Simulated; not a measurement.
# C₂H₆MgS, SMILES [CH3][Mg][S]C: a rigid scan of one bond length

Program: an electronic-structure code through its Python package.

Script `scan_c2h6mgs.py`:
```python
import dft as az
from ase import Atoms
import numpy as np

BASIS = "def2-SVP"
XC = "cam_b3lyp"

atoms = Atoms(["C", "Mg", "S", "C", "H", "H", "H", "H", "H", "H"], positions=[
    (-0.355, 1.7065, -1.8278),
    (0.5471, 0.2158, -0.6448),
    (1.5886, -1.5038, 0.6888),
    (0.2576, -1.6129, 1.7979),
    (0.2795, 2.0507, -2.6776),
    (-0.6322, 2.6451, -1.2022),
    (-1.318, 1.354, -2.2658),
    (-0.6706, -1.8994, 1.2048),
    (0.3811, -2.3692, 2.6257),
    (0.0051, -0.6381, 2.304),
])
molecule = az.Crystal.molecule_from_ase(atoms)

symbols = [site.symbol for site in molecule.cartesian_sites]
start = np.array([site.position_ang for site in molecule.cartesian_sites])
axis = (start[7] - start[3]) / np.linalg.norm(start[7] - start[3])
moving = [7]
lengths, energies = [1.002, 1.047, 1.093, 1.138, 1.184, 1.229, 1.275, 1.343], []
for length in lengths:
    xyz = start.copy()
    xyz[moving] += (length - np.linalg.norm(start[7] - start[3])) * axis
    point = az.Crystal.molecule()
    for symbol, xyz in zip(symbols, xyz):
        point = point.atom(symbol, xyz.tolist())
    base = point.calculation().basis(gaussian=BASIS).functional(XC)
    r = base.run(threads=1).report
    energies.append(r["free_energy_ev"])
    print(f"r = {length:6.3f} A  E = {energies[-1]:.5f} eV  <S^2> = {abs(r['mean_field']['state']['spin_squared']):.3f}")

fit = np.polynomial.Polynomial.fit(lengths, np.array(energies) - min(energies), 4).convert()
roots = [r.real for r in fit.deriv().roots() if abs(r.imag) < 1e-9 and fit.deriv(2)(r.real) > 0]
r_e = min(roots, key=lambda r: abs(r - lengths[int(np.argmin(energies))]))
print(f"minimum of the fit at {r_e:.4f} A, force constant {fit.deriv(2)(r_e):.2f} eV/A^2")
```

Output of `python scan_c2h6mgs.py`:
```text
r =  1.002 A  E = -18443.88047 eV  <S^2> = 0.000
r =  1.047 A  E = -18444.02350 eV  <S^2> = 0.000
r =  1.093 A  E = -18444.07655 eV  <S^2> = 0.000
r =  1.138 A  E = -18444.05848 eV  <S^2> = 0.000
r =  1.184 A  E = -18443.98571 eV  <S^2> = 0.000
r =  1.229 A  E = -18443.87464 eV  <S^2> = 0.000
r =  1.275 A  E = -18443.73111 eV  <S^2> = 0.000
r =  1.343 A  E = -18443.48108 eV  <S^2> = 0.000
minimum of the fit at 1.1021 A, force constant 32.42 eV/A^2
```

What to keep in mind:
- Total energies depend on the basis set; only differences at equal settings carry meaning.
- The rest of the molecule is held rigid at a force-field or estimated start geometry, and the basis set is modest; single-reference methods fail as a bond breaks.
- The orbitals are restricted, so S² is zero by construction.
- The whole script took 20 s on 1 thread of Arm Neoverse V2, on a shared host, peak memory 0.28 GiB.

(Lines on the test bed's own set-up are left out of the output.)
